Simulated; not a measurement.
# BaC4: one candidate of a structure search, part 2 of 2

Aim: relax a trial structure of BaC4 and see where it ends.

DFT PBE, scalar-relativistic, plane waves, PAW. Earlier steps stand in the parts before.

**4. Full relaxation**

The end of the coarse run is made exact in the group found at a tolerance of 0.06 Å and reduced to its primitive cell.

Contents of input.yaml:

```yaml
crystal:
  lattice:
    - [2.6782540738, 0.0, 0.0]
    - [0.0, 4.3178415821, 0.0]
    - [0.0, 0.0, 5.3079233714]
  atoms:
    - { symbol: Ba, position: [0.5, 0.5, 0.5] }
    - { symbol: C, position: [0.0, 0.3307036626, 0.0] }
    - { symbol: C, position: [0.5, 0.8326738495, 0.0] }
    - { symbol: C, position: [0.5, 0.1673261505, 0.0] }
    - { symbol: C, position: [0.0, 0.6692963374, 0.0] }
basis:
  ecutwfc: 420
kpoints:
  mp_grid: { grid: [14, 10, 8] }
hamiltonian:
  xc: pbe
scf:
  occupations: { method: gaussian, width: 0.1 }
output:
  forces: true
  stress: true
  eigenvalues: true
  write_density: true
  write_potential: true
  elf: true
  volumetric_format: npy
relax:
  adjacent_minimum: "off"
  f_tol: 0.01
  max_steps: 80
  cell: { stress_tol: 0.05 }
```

On the command line:

```sh
dft run input.yaml --threads 1 --pin off --max-ram 2048MiB --backend cpu --events-out ev --progress --plain --runs-dir out
```

What it wrote:

```text
Warning: RAYON_NUM_THREADS=1 ignored (pool sized by the plan → 1); use --threads N
[... 9 set-up lines as earlier in the session ...]
Crystal: 5 atoms, lattice volume = 61.382 Å³
Basis set: ecut = 420 eV, 1223 PW (Γ), exchange–correlation on 36×60×72 points (8 copies of the dense FFT grid, shifted against one another)
Bands: 18, of which v1, the nominal top of the filled ones, is band 13 counted from 1 (12 counted from 0)
[... 1 set-up line as earlier in the session ...]
Space group: Pmmm (ITA 47), of the structure as read, at distance tolerance 3.9e-5 Å
k-points: 240 of 1120
[... 8 set-up lines as earlier in the session ...]
SCF iter   1: F=—  HF=-6951.599266 eV  |F-HF|=—  |Δ(HF+E_count)|=         —  Δρ=1.97e-2  dr2=8.71e-1  ethr=1.77e-3  ⟨swp⟩=8.7  Hψ=30556  notcnv=0
preconditioner: auto → Kerker (q_TF=auto, 2.364 Å⁻¹)  [metal: Δε(μ)=0.012 eV  Ē_g=13.374 eV  σ=0.100 eV  W_gap=0.07  n_scr=10 (ndim 8)  ℏωp=23.2 eV  f_vac=0.000  D(μ)=1.27/eV (n_scr^D=8)]
SCF iter   2: F=—  HF=-6951.479155 eV  |F-HF|=—  |Δ(HF+E_count)|=   1.20e-1  Δρ=9.11e-3  dr2=2.15e-1  ethr=1.77e-3  ⟨swp⟩=2.1  Hψ=7153  notcnv=0  defer=125
SCF iter   3: F=—  HF=-6951.443536 eV  |F-HF|=—  |Δ(HF+E_count)|=   3.56e-2  Δρ=3.66e-3  dr2=1.20e-2  ethr=8.26e-4  ⟨swp⟩=2.4  Hψ=5686  notcnv=0  defer=146
SCF iter   4: F=—  HF=-6951.442930 eV  |F-HF|=—  |Δ(HF+E_count)|=   6.06e-4  Δρ=1.59e-3  dr2=1.66e-3  ethr=4.63e-5  ⟨swp⟩=2.4  Hψ=7986  notcnv=0  defer=148
SCF iter   5: F=—  HF=-6951.442938 eV  |F-HF|=—  |Δ(HF+E_count)|=   7.91e-6  Δρ=3.86e-4  dr2=8.42e-5  ethr=6.39e-6  ⟨swp⟩=2.2  Hψ=6861  notcnv=0  defer=148
SCF iter   6: F=—  HF=-6951.443032 eV  |F-HF|=—  |Δ(HF+E_count)|=   9.36e-5  Δρ=1.17e-4  dr2=1.01e-5  ethr=3.24e-7  ⟨swp⟩=2.0  Hψ=7067  notcnv=0  defer=147
SCF iter   7: F=—  HF=-6951.443033 eV  |F-HF|=—  |Δ(HF+E_count)|=   8.18e-7  Δρ=2.03e-5  dr2=3.04e-7  ethr=3.89e-8  ⟨swp⟩=2.1  Hψ=6137  notcnv=0  defer=147
SCF iter   8: F=-6951.443033 eV  HF=-6951.443033 eV  |F-HF|=4.85e-9  |Δ(HF+E_count)|=   1.86e-7  Δρ=4.64e-6  dr2=2.15e-8  ethr=3.85e-10  ⟨swp⟩=13.4  Hψ=39247  notcnv=0
SCF 1 converged in 8 iterations: F = -6951.443033 eV  dr2 = 2.15e-8
relax step   1: F+E_penalty+E_count = -6951.44303276 eV  Δ(F+E_penalty+E_count) = +0.000e0 eV  max|allowed force component| = 8.329e-2 eV/Å  Δτ_max = 0.0000 Å  P = +0.043 GPa  Ω = 61.382 Å³  (8 SCF iters, dr2 threshold 1.00e-7 eV, accepted)
Crystal: 5 atoms, lattice volume = 62.198 Å³
Basis set: ecut = 420 eV, 1231 PW (Γ), exchange–correlation on 36×60×72 points (8 copies of the dense FFT grid, shifted against one another)
[... 2 set-up lines as earlier in the session ...]
iter 1 solved again at ethr=2.52e-5 eV; its pass at ethr=3.10e-3 eV (dr2=6.56e-3 eV) is discarded
SCF iter   1: F=—  HF=-6951.442413 eV  |F-HF|=—  |Δ(HF+E_count)|=         —  Δρ=2.19e-3  dr2=6.49e-3  ethr=2.52e-5  ⟨swp⟩=1.8  Hψ=31909  notcnv=0
preconditioner: auto → Kerker (q_TF=auto, 2.359 Å⁻¹)  [metal: Δε(μ)=0.001 eV  Ē_g=13.026 eV  σ=0.100 eV  W_gap=0.01  n_scr=12 (ndim 8)  ℏωp=23.1 eV  f_vac=0.000  D(μ)=1.59/eV (n_scr^D=8)]
SCF iter   2: F=—  HF=-6951.441514 eV  |F-HF|=—  |Δ(HF+E_count)|=   8.99e-4  Δρ=1.04e-3  dr2=1.83e-3  ethr=2.50e-5  ⟨swp⟩=1.1  Hψ=4345  notcnv=0
SCF iter   3: F=—  HF=-6951.441178 eV  |F-HF|=—  |Δ(HF+E_count)|=   3.36e-4  Δρ=4.14e-4  dr2=2.26e-4  ethr=7.03e-6  ⟨swp⟩=2.0  Hψ=5734  notcnv=0
SCF iter   4: F=—  HF=-6951.441155 eV  |F-HF|=—  |Δ(HF+E_count)|=   2.32e-5  Δρ=1.71e-4  dr2=4.16e-5  ethr=8.67e-7  ⟨swp⟩=2.2  Hψ=6347  notcnv=0
SCF iter   5: F=—  HF=-6951.441153 eV  |F-HF|=—  |Δ(HF+E_count)|=   2.41e-6  Δρ=6.68e-5  dr2=3.32e-6  ethr=1.60e-7  ⟨swp⟩=2.3  Hψ=6762  notcnv=0
SCF iter   6: F=-6951.441153 eV  HF=-6951.441153 eV  |F-HF|=9.49e-9  |Δ(HF+E_count)|=   2.39e-7  Δρ=1.42e-5  dr2=1.63e-7  ethr=1.92e-9  ⟨swp⟩=12.1  Hψ=38341  notcnv=0
SCF 2 converged in 6 iterations: F = -6951.441153 eV  dr2 = 1.63e-7
  Residual-converged pass: ⟨swp⟩=1.0  Hψ=5286  notcnv=0  max |occ|·‖R‖ = 7.1e-9 eV (tolerance 1.0e-8 eV)  dr2=1.63e-7  dr2_onsite=1.92e-9  max |Δocc| = 2.7e-10
relax step   2: F+E_penalty+E_count = -6951.44115291 eV  Δ(F+E_penalty+E_count) = +1.880e-3 eV  max|allowed force component| = 4.583e-2 eV/Å  Δτ_max = 0.0013 Å  P = -0.886 GPa  Ω = 62.198 Å³  energy of the carried Pulay correction = -1.775e-3 eV  (6 SCF iters, dr2 threshold 5.00e-7 eV, rejected (line search))
Crystal: 5 atoms, lattice volume = 61.697 Å³
Basis set: ecut = 420 eV, 1227 PW (Γ), exchange–correlation on 36×60×72 points (8 copies of the dense FFT grid, shifted against one another)
iter 1 solved again at ethr=5.38e-6 eV; its pass at ethr=3.10e-3 eV (dr2=1.40e-3 eV) is discarded
SCF iter   1: F=—  HF=-6951.444229 eV  |F-HF|=—  |Δ(HF+E_count)|=         —  Δρ=1.03e-3  dr2=1.33e-3  ethr=5.38e-6  ⟨swp⟩=2.1  Hψ=30639  notcnv=0
preconditioner: auto → Kerker (q_TF=auto, 2.362 Å⁻¹)  [metal: Δε(μ)=0.006 eV  Ē_g=13.100 eV  σ=0.100 eV  W_gap=0.03  n_scr=12 (ndim 8)  ℏωp=23.2 eV  f_vac=0.000  D(μ)=1.52/eV (n_scr^D=8)]
SCF iter   2: F=—  HF=-6951.444033 eV  |F-HF|=—  |Δ(HF+E_count)|=   1.95e-4  Δρ=4.89e-4  dr2=3.69e-4  ethr=5.10e-6  ⟨swp⟩=1.0  Hψ=4325  notcnv=0
SCF iter   3: F=—  HF=-6951.443966 eV  |F-HF|=—  |Δ(HF+E_count)|=   6.78e-5  Δρ=1.74e-4  dr2=4.09e-5  ethr=1.42e-6  ⟨swp⟩=2.2  Hψ=6034  notcnv=0
SCF iter   4: F=—  HF=-6951.443976 eV  |F-HF|=—  |Δ(HF+E_count)|=   1.06e-5  Δρ=7.81e-5  dr2=8.29e-6  ethr=1.57e-7  ⟨swp⟩=2.2  Hψ=6437  notcnv=0
SCF iter   5: F=—  HF=-6951.443976 eV  |F-HF|=—  |Δ(HF+E_count)|=   6.06e-8  Δρ=2.91e-5  dr2=5.86e-7  ethr=3.19e-8  ⟨swp⟩=2.4  Hψ=6940  notcnv=0
SCF iter   6: F=—  HF=-6951.443976 eV  |F-HF|=—  |Δ(HF+E_count)|=   2.45e-7  Δρ=6.96e-6  dr2=3.56e-8  ethr=2.25e-9  ⟨swp⟩=2.1  Hψ=6794  notcnv=0
SCF iter   7: F=—  HF=-6951.443976 eV  |F-HF|=—  |Δ(HF+E_count)|=   9.75e-9  Δρ=1.29e-6  dr2=1.39e-9  ethr=1.37e-10  ⟨swp⟩=2.0  Hψ=6864  notcnv=0
SCF iter   8: F=—  HF=-6951.443976 eV  |F-HF|=—  |Δ(HF+E_count)|=  6.87e-10  Δρ=2.58e-7  dr2=8.45e-11  ethr=5.34e-12  ⟨swp⟩=2.1  Hψ=7214  notcnv=0
SCF iter   9: F=-6951.443976 eV  HF=-6951.443976 eV  |F-HF|=1.82e-12  |Δ(HF+E_count)|=  9.09e-12  Δρ=7.04e-8  dr2=3.33e-12  ethr=1.00e-12  ⟨swp⟩=6.3  Hψ=20930  notcnv=0
SCF 3 converged in 9 iterations: F = -6951.443976 eV  dr2 = 3.33e-12
relax step   3: F+E_penalty+E_count = -6951.44397599 eV  Δ(F+E_penalty+E_count) = -9.432e-4 eV  max|allowed force component| = 2.792e-2 eV/Å  Δτ_max = 0.0010 Å  P = -0.110 GPa  Ω = 61.697 Å³  energy of the carried Pulay correction = -6.874e-4 eV  (9 SCF iters, accepted)
Crystal: 5 atoms, lattice volume = 61.658 Å³
iter 1 solved again at ethr=4.71e-8 eV; its pass at ethr=3.10e-3 eV (dr2=1.22e-5 eV) is discarded
SCF iter   1: F=—  HF=-6951.444075 eV  |F-HF|=—  |Δ(HF+E_count)|=         —  Δρ=1.36e-4  dr2=1.25e-5  ethr=4.71e-8  ⟨swp⟩=2.5  Hψ=29769  notcnv=0
preconditioner: auto → Kerker (q_TF=auto, 2.363 Å⁻¹)  [metal: Δε(μ)=0.004 eV  Ē_g=13.091 eV  σ=0.100 eV  W_gap=0.02  n_scr=12 (ndim 8)  ℏωp=23.2 eV  f_vac=0.000  D(μ)=1.54/eV (n_scr^D=8)]
SCF iter   2: F=—  HF=-6951.444088 eV  |F-HF|=—  |Δ(HF+E_count)|=   1.32e-5  Δρ=7.89e-5  dr2=4.92e-6  ethr=4.71e-8  ⟨swp⟩=1.0  Hψ=4320  notcnv=0
SCF iter   3: F=—  HF=-6951.444087 eV  |F-HF|=—  |Δ(HF+E_count)|=   1.41e-6  Δρ=1.45e-5  dr2=1.69e-7  ethr=1.89e-8  ⟨swp⟩=2.6  Hψ=7408  notcnv=0
SCF iter   4: F=-6951.444087 eV  HF=-6951.444087 eV  |F-HF|=2.04e-9  |Δ(HF+E_count)|=   5.99e-9  Δρ=6.21e-6  dr2=2.95e-8  ethr=3.69e-10  ⟨swp⟩=8.8  Hψ=27778  notcnv=0
SCF 4 converged in 4 iterations: F = -6951.444087 eV  dr2 = 2.95e-8
relax step   4: F+E_penalty+E_count = -6951.44408653 eV  Δ(F+E_penalty+E_count) = -1.105e-4 eV  max|allowed force component| = 9.075e-3 eV/Å  Δτ_max = 0.0003 Å  P = +0.024 GPa  Ω = 61.658 Å³  energy of the carried Pulay correction = -6.024e-4 eV  (4 SCF iters, dr2 threshold 9.60e-8 eV, accepted)
Initial wavefunctions: pseudopotential atomic-orbital guess (no wavefunctions were taken with the density)
iter 1 solved again at ethr=1.57e-6 eV; its pass at ethr=3.10e-3 eV (dr2=4.08e-4 eV) is discarded
SCF iter   1: F=—  HF=-6951.444886 eV  |F-HF|=—  |Δ(HF+E_count)|=         —  Δρ=3.94e-5  dr2=1.80e-7  ethr=1.57e-6  ⟨swp⟩=2.9  Hψ=41520  notcnv=0
eigensolver tolerance schedule: the retry pair's looser diagonalisation over-reported the residual by 2265.83 of it (diagonalisation noise at an unbounded share of the residual, at the tolerance the schedule requests for it); recorded, not acted on — ethr = c·dr2/N_el stays at c = 1.0e-1
SCF iter   2: F=—  HF=-6951.444901 eV  |F-HF|=—  |Δ(HF+E_count)|=   1.56e-5  Δρ=2.11e-5  dr2=4.27e-8  ethr=6.92e-10  ⟨swp⟩=3.0  Hψ=9624  notcnv=0
SCF iter   3: F=—  HF=-6951.444901 eV  |F-HF|=—  |Δ(HF+E_count)|=   2.35e-7  Δρ=3.55e-6  dr2=3.01e-9  ethr=1.64e-10  ⟨swp⟩=2.0  Hψ=7165  notcnv=0
SCF iter   4: F=—  HF=-6951.444901 eV  |F-HF|=—  |Δ(HF+E_count)|=   6.62e-9  Δρ=7.56e-7  dr2=5.29e-10  ethr=1.16e-11  ⟨swp⟩=2.0  Hψ=7164  notcnv=0
SCF iter   5: F=-6951.444901 eV  HF=-6951.444901 eV  |F-HF|=6.37e-12  |Δ(HF+E_count)|=  3.34e-10  Δρ=2.16e-7  dr2=3.57e-11  ethr=1.00e-12  ⟨swp⟩=5.6  Hψ=26539  notcnv=0
SCF 5 converged in 5 iterations: F = -6951.444901 eV  dr2 = 3.57e-11
relax step   5: F+E_penalty+E_count = -6951.44490135 eV  Δ(F+E_penalty+E_count) = -8.148e-4 eV  max|allowed force component| = 8.830e-3 eV/Å  Δτ_max = 0.0000 Å  P = +0.040 GPa  Ω = 61.658 Å³  stress off target by 7.91e-2 GPa  SCF on the basis re-selected at this cell (its energy is not comparable with the rows above)  (5 SCF iters)
basis re-selected at this cell: Δ(F+E_penalty+E_count) = -8.148e-4 eV, ΔP = +0.016 GPa vs the last step (what re-selecting the basis moved, of the pressure what is left beyond the Pulay correction that the steps carried, after the strain that the cell walked since its last selection, with what the two solves' SCF thresholds leave and, on support functions, any second-order correction that the steps lacked; it is no measure of the basis error at this ecutwfc). This SCF's stress stands 7.91e-2 GPa from its target on what of the cell is left free (relax.cell.stress_tol is 5.00e-2 GPa) and its largest allowed force component is 8.83e-3 eV/Å (relax.f_tol is 1.00e-2 eV/Å): not within both, so this SCF does not close the relaxation
Crystal: 5 atoms, lattice volume = 61.693 Å³
iter 1 solved again at ethr=5.30e-8 eV; its pass at ethr=3.10e-3 eV (dr2=1.38e-5 eV) is discarded
SCF iter   1: F=—  HF=-6951.444814 eV  |F-HF|=—  |Δ(HF+E_count)|=         —  Δρ=1.04e-4  dr2=1.35e-5  ethr=5.30e-8  ⟨swp⟩=2.0  Hψ=29417  notcnv=0
preconditioner: auto → Kerker (q_TF=auto, 2.362 Å⁻¹)  [metal: Δε(μ)=0.005 eV  Ē_g=13.088 eV  σ=0.100 eV  W_gap=0.03  n_scr=12 (ndim 8)  ℏωp=23.2 eV  f_vac=0.000  D(μ)=1.54/eV (n_scr^D=8)]
SCF iter   2: F=—  HF=-6951.444827 eV  |F-HF|=—  |Δ(HF+E_count)|=   1.33e-5  Δρ=4.96e-5  dr2=3.82e-6  ethr=5.18e-8  ⟨swp⟩=1.0  Hψ=4320  notcnv=0
SCF iter   3: F=—  HF=-6951.444826 eV  |F-HF|=—  |Δ(HF+E_count)|=   6.93e-7  Δρ=1.63e-5  dr2=3.27e-7  ethr=1.47e-8  ⟨swp⟩=1.6  Hψ=4857  notcnv=0
SCF iter   4: F=—  HF=-6951.444826 eV  |F-HF|=—  |Δ(HF+E_count)|=   3.88e-8  Δρ=8.24e-6  dr2=7.52e-8  ethr=1.26e-9  ⟨swp⟩=2.2  Hψ=6624  notcnv=0
SCF iter   5: F=-6951.444826 eV  HF=-6951.444826 eV  |F-HF|=1.39e-9  |Δ(HF+E_count)|=   7.55e-9  Δρ=2.90e-6  dr2=6.91e-9  ethr=6.01e-11  ⟨swp⟩=6.6  Hψ=28607  notcnv=0
SCF 6 converged in 5 iterations: F = -6951.444826 eV  dr2 = 6.91e-9
relax step   6: F+E_penalty+E_count = -6951.44482631 eV  Δ(F+E_penalty+E_count) = +7.504e-5 eV  max|allowed force component| = 4.446e-4 eV/Å  Δτ_max = 0.0002 Å  P = +0.002 GPa  Ω = 61.693 Å³  energy of the carried Pulay correction = -8.679e-5 eV  (5 SCF iters, dr2 threshold 1.56e-8 eV, accepted)
iter 1 solved again at ethr=1.55e-6 eV; its pass at ethr=3.10e-3 eV (dr2=4.02e-4 eV) is discarded
SCF iter   1: F=—  HF=-6951.444895 eV  |F-HF|=—  |Δ(HF+E_count)|=         —  Δρ=6.43e-6  dr2=2.08e-8  ethr=1.55e-6  ⟨swp⟩=2.8  Hψ=41537  notcnv=0
eigensolver tolerance schedule: the retry pair's looser diagonalisation over-reported the residual by 19328.02 of it (diagonalisation noise at an unbounded share of the residual, at the tolerance the schedule requests for it); recorded, not acted on — ethr = c·dr2/N_el stays at c = 1.0e-1
preconditioner: auto → Kerker (q_TF=auto, 2.362 Å⁻¹)  [metal: Δε(μ)=0.005 eV  Ē_g=13.089 eV  σ=0.100 eV  W_gap=0.03  n_scr=12 (ndim 8)  ℏωp=23.2 eV  f_vac=0.000  D(μ)=1.54/eV (n_scr^D=8)]
SCF iter   2: F=—  HF=-6951.444910 eV  |F-HF|=—  |Δ(HF+E_count)|=   1.56e-5  Δρ=2.94e-6  dr2=3.53e-9  ethr=8.00e-11  ⟨swp⟩=3.8  Hψ=11357  notcnv=0
SCF iter   3: F=—  HF=-6951.444910 eV  |F-HF|=—  |Δ(HF+E_count)|=   2.23e-9  Δρ=1.77e-6  dr2=1.84e-9  ethr=1.36e-11  ⟨swp⟩=1.0  Hψ=4324  notcnv=0
SCF iter   4: F=—  HF=-6951.444910 eV  |F-HF|=—  |Δ(HF+E_count)|=   1.09e-9  Δρ=5.03e-7  dr2=1.65e-10  ethr=7.07e-12  ⟨swp⟩=2.0  Hψ=7038  notcnv=0
SCF iter   5: F=-6951.444910 eV  HF=-6951.444910 eV  |F-HF|=9.09e-13  |Δ(HF+E_count)|=  5.46e-11  Δρ=2.06e-7  dr2=1.90e-11  ethr=1.00e-12  ⟨swp⟩=7.4  Hψ=24747  notcnv=0
SCF 7 converged in 5 iterations: F = -6951.444910 eV  dr2 = 1.90e-11
relax step   7: F+E_penalty+E_count = -6951.44491040 eV  Δ(F+E_penalty+E_count) = -8.409e-5 eV  max|allowed force component| = 4.619e-4 eV/Å  Δτ_max = 0.0000 Å  P = +0.003 GPa  Ω = 61.693 Å³  stress off target by 7.22e-3 GPa  SCF on the basis re-selected at this cell (its energy is not comparable with the rows above)  (5 SCF iters)
basis re-selected at this cell: Δ(F+E_penalty+E_count) = -8.409e-5 eV, ΔP = +0.001 GPa vs the last step (what re-selecting the basis moved, of the pressure what is left beyond the Pulay correction that the steps carried, after the strain that the cell walked since its last selection, with what the two solves' SCF thresholds leave and, on support functions, any second-order correction that the steps lacked; it is no measure of the basis error at this ecutwfc). This SCF's stress stands 7.22e-3 GPa from its target on what of the cell is left free (relax.cell.stress_tol is 5.00e-2 GPa) and its largest allowed force component is 4.62e-4 eV/Å (relax.f_tol is 1.00e-2 eV/Å): within both
SCF converged after 5 iterations
Free energy (F): -6951.444910 eV
Harris-Foulkes:  -6951.444910 eV  (|F-HF|=9.09e-13)
Internal energy: -6951.437230 eV  (E = F + TS)
E sigma→0 (E₀):  -6951.441070 eV
Entropy (-TS):   -0.007680 eV (-1.536 meV/atom)
Fermi energy:    11.942423 eV
--- Per-component energies (eV) ---
  E_band       = 3.293047
  E_kinetic    = 533.760926
  E_local      = -795.319852  (includes V_loc(G=0)·N_el)
  E_nonlocal   = 164.266955
  E_hartree    = 269.704475
  E_xc         = -361.932713
  E_vxc        = -376.425349  (∫ρ·V_xc dr)
  E_paw        = -5622.998934  (= ΣΔE_a)
  E_vpaw       = -62.398607  (= ΣTr[D̂ρ^β])
  E_aug_tail   = 0.000028  (compensation charges beyond the density's cutoff)
  E_ewald      = -1138.918114
  E_smearing   = -0.007680  (= −TS)
  E_closure    = -0.000000  (closes the sum)
  Σ components = -6951.444910   (vs F -6951.444910, Δ=0.00e0)
--- Forces (eV/Å), atoms counted from 1 ---
  atom   1  Ba    -0.00000000     0.00000000     0.00000000
  atom   2  C      0.00000000    -0.00032576     0.00000000
  atom   3  C      0.00000000     0.00046186    -0.00000000
  atom   4  C     -0.00000000    -0.00046186     0.00000000
  atom   5  C     -0.00000000     0.00032576    -0.00000000
  max |Σ_I F_I| component: 5.55e-17 eV/Å
--- Stress (GPa, compression-positive) ---
        0.001593       0.000000       0.000000
        0.000000      -0.000460       0.000000
        0.000000       0.000000       0.007215
  P = ⅓ Tr σ = 0.0028 GPa (0.028 kbar)
--- Band table (eV; the first three rows and the last of 240) ---
  k-point 0: bands = ["-17.9389", "-8.0073", "-3.3612", "-3.2470", "-1.9779", "-1.9271", "2.0971", "3.8711", "4.4923", "7.3147", "7.7396", "7.8276", "10.5157", "11.6351", "12.5264", "15.1963", "15.6093", "17.0019"]
  k-point 1: bands = ["-17.9375", "-8.0512", "-3.2757", "-3.2058", "-1.9896", "-1.9260", "2.1041", "3.8607", "4.2863", "7.3147", "7.8303", "7.8510", "10.4316", "11.7412", "12.5615", "15.1449", "15.8629", "16.5229"]
  k-point 2: bands = ["-17.9339", "-8.1518", "-3.0905", "-3.0857", "-2.1605", "-1.7638", "2.1214", "3.7906", "3.8349", "7.3151", "7.8348", "8.1374", "10.1589", "12.1735", "12.6492", "14.8672", "15.6541", "16.5621"]
  k-point 239: bands = ["-15.7889", "-6.2990", "-3.7835", "-3.5412", "-2.8970", "-1.8175", "-1.2997", "-0.1152", "4.9284", "5.0386", "7.5400", "8.0568", "9.1925", "11.0574", "11.5971", "13.3599", "16.0028", "16.4796"]
--- Relaxed structure (5 steps of the walk, 4 accepted, 2 SCFs on fresh bases) ---
  F+E_penalty+E_count = -6951.44491040 eV   max|allowed force component| = 4.619e-4 eV/Å   (the final SCF, on the basis selected at the relaxed cell)
  cell:  # Å, volume = 61.6933 Å³
    - [2.67782962121126, -3.5959246206688916e-33, -6.5380447648525295e-34]
    - [-5.797296457087651e-33, 4.307335152644753, 1.2572264977544145e-18]
    - [-1.295748635280958e-33, 1.5455087417376848e-18, 5.348680337241509]
  atoms:
    - { symbol: Ba, position: [0.5, 0.5, 0.5] }
    - { symbol: C, position: [3.5954952206133777e-35, 0.3304492800902333, -1.1487077254817362e-20] }
    - { symbol: C, position: [0.5, 0.832326732305833, -1.5674670516965606e-20] }
    - { symbol: C, position: [0.5, 0.16767326769416713, 1.56746705169656e-20] }
    - { symbol: C, position: [3.595495220613369e-35, 0.6695507199097669, 1.1487077254817399e-20] }
```

Wall time 2.2 min (1 thread of Arm Neoverse V1, shared host); peak memory 0.51 GiB.

Step by step:

```
step  E - E(step 1) (eV/cell)  largest force component (eV/Å)  pressure (GPa)  volume (Å³)
   1                   0.0000                          0.0833            0.04        61.38
   2                   0.0019                          0.0458           -0.89        62.20
   3                  -0.0009                          0.0279           -0.11        61.70
   4                  -0.0011                          0.0091            0.02        61.66
   5                  -0.0019                          0.0088            0.04        61.66
   6                  -0.0018                          0.0004            0.00        61.69
   7                  -0.0019                          0.0005            0.00        61.69
```

Step 1 is the start. Steps 5, 7 each repeat the geometry before them on a plane-wave basis chosen anew, so the energy can jump there without any move. Step 2 was tried and not accepted.

|  | before | after | change |
| --- | --- | --- | --- |
| a (Å) | 2.678 | 2.678 | 0.0 % |
| b (Å) | 4.318 | 4.307 | -0.2 % |
| c (Å) | 5.308 | 5.349 | +0.8 % |
| volume (Å³/atom) | 12.28 | 12.34 | +0.5 % |
| shortest distance (Å) | 1.445 | 1.444 | 0.0 % |
| space group (0.01 Å) | Pmmm | Pmmm | same |

Forces and stress were held to the start's 8 operations: a distortion of lower symmetry was not tested.

Density in a lattice plane of the grid's cell (edges 4.31 and 5.35 Å, at 0.500 of the third edge), which holds Ba and C.

Ten even steps from '0' (0.04 e/Å³) to '9' (2.02 e/Å³):
```
78887642100012467888
44555421000001245554
11222210000000122221
00001000000000001000
00000000000000000000
00000001222221000000
00000013455543100000
00000135665665310000
00001246532356421000
00001256421246521000
00001246532356421000
00000135665665310000
00000013455543100000
00000001222221000000
00000000000000000000
00001000000000001000
11222210000000122221
44555421000001245554
78887642100012467888
99988752100012578899
```
Columns run along the first of these edges and rows up along the second, over one cell in 20 and 20 even steps from the bottom left corner. Atoms in the plane (fractional): Ba at (0.50, 0.50), C at (0.83, 1.00), C at (0.17, 0.00).

ELF in the same plane.

Values, 12 rows by 10 columns:
```
0.87 0.67 0.53 0.61 0.20 0.03 0.20 0.61 0.53 0.67
0.60 0.64 0.65 0.43 0.10 0.03 0.10 0.43 0.65 0.64
0.21 0.23 0.17 0.10 0.17 0.28 0.17 0.10 0.17 0.23
0.06 0.05 0.09 0.47 0.82 0.85 0.82 0.47 0.09 0.05
0.08 0.08 0.38 0.81 0.70 0.35 0.70 0.81 0.38 0.08
0.09 0.12 0.52 0.84 0.29 0.02 0.29 0.84 0.52 0.12
0.08 0.08 0.38 0.81 0.70 0.35 0.70 0.81 0.38 0.08
0.06 0.05 0.09 0.47 0.82 0.85 0.82 0.47 0.09 0.05
0.21 0.23 0.17 0.10 0.17 0.28 0.17 0.10 0.17 0.23
0.60 0.64 0.65 0.43 0.10 0.03 0.10 0.43 0.65 0.64
0.87 0.67 0.53 0.61 0.20 0.03 0.20 0.61 0.53 0.67
0.92 0.39 0.06 0.51 0.23 0.03 0.23 0.51 0.06 0.39
```
Columns run along the first of these edges and rows up along the second, over one cell in 10 and 12 even steps from the bottom left corner. Atoms in the plane (fractional): Ba at (0.50, 0.50), C at (0.83, 1.00), C at (0.17, 0.00).

Both are smooth fields of the valence electrons: close to the nuclei they are not physical.

Outside the cores ELF peaks at 0.92 on the C–C line, 0.7 Å from C.

**5. Outcome**

The summary covers parts 1 to 2. Changes of volume or cell count from the first structure of part 1.

| quantity | value |
| --- | --- |
| symmetry at the end (tolerance 0.05 Å) | space group Pmmm (No. 47) |
| conventional cell | a = 2.678 Å, b = 4.307 Å, c = 5.349 Å, α = 90.00°, β = 90.00°, γ = 90.00° |
| volume | 12.34 Å³/atom |
| energy over the elements | +0.38 eV/atom |
| gap on the mesh | none (metal) |

In words: The space group Pmmm (No. 47) is kept, and the volume per atom grows by 37.0 % from the first guess. The formation energy is positive, so the separate elements lie lower. No finished test with a distortion of lower symmetry is shown, so the end may be a saddle point.
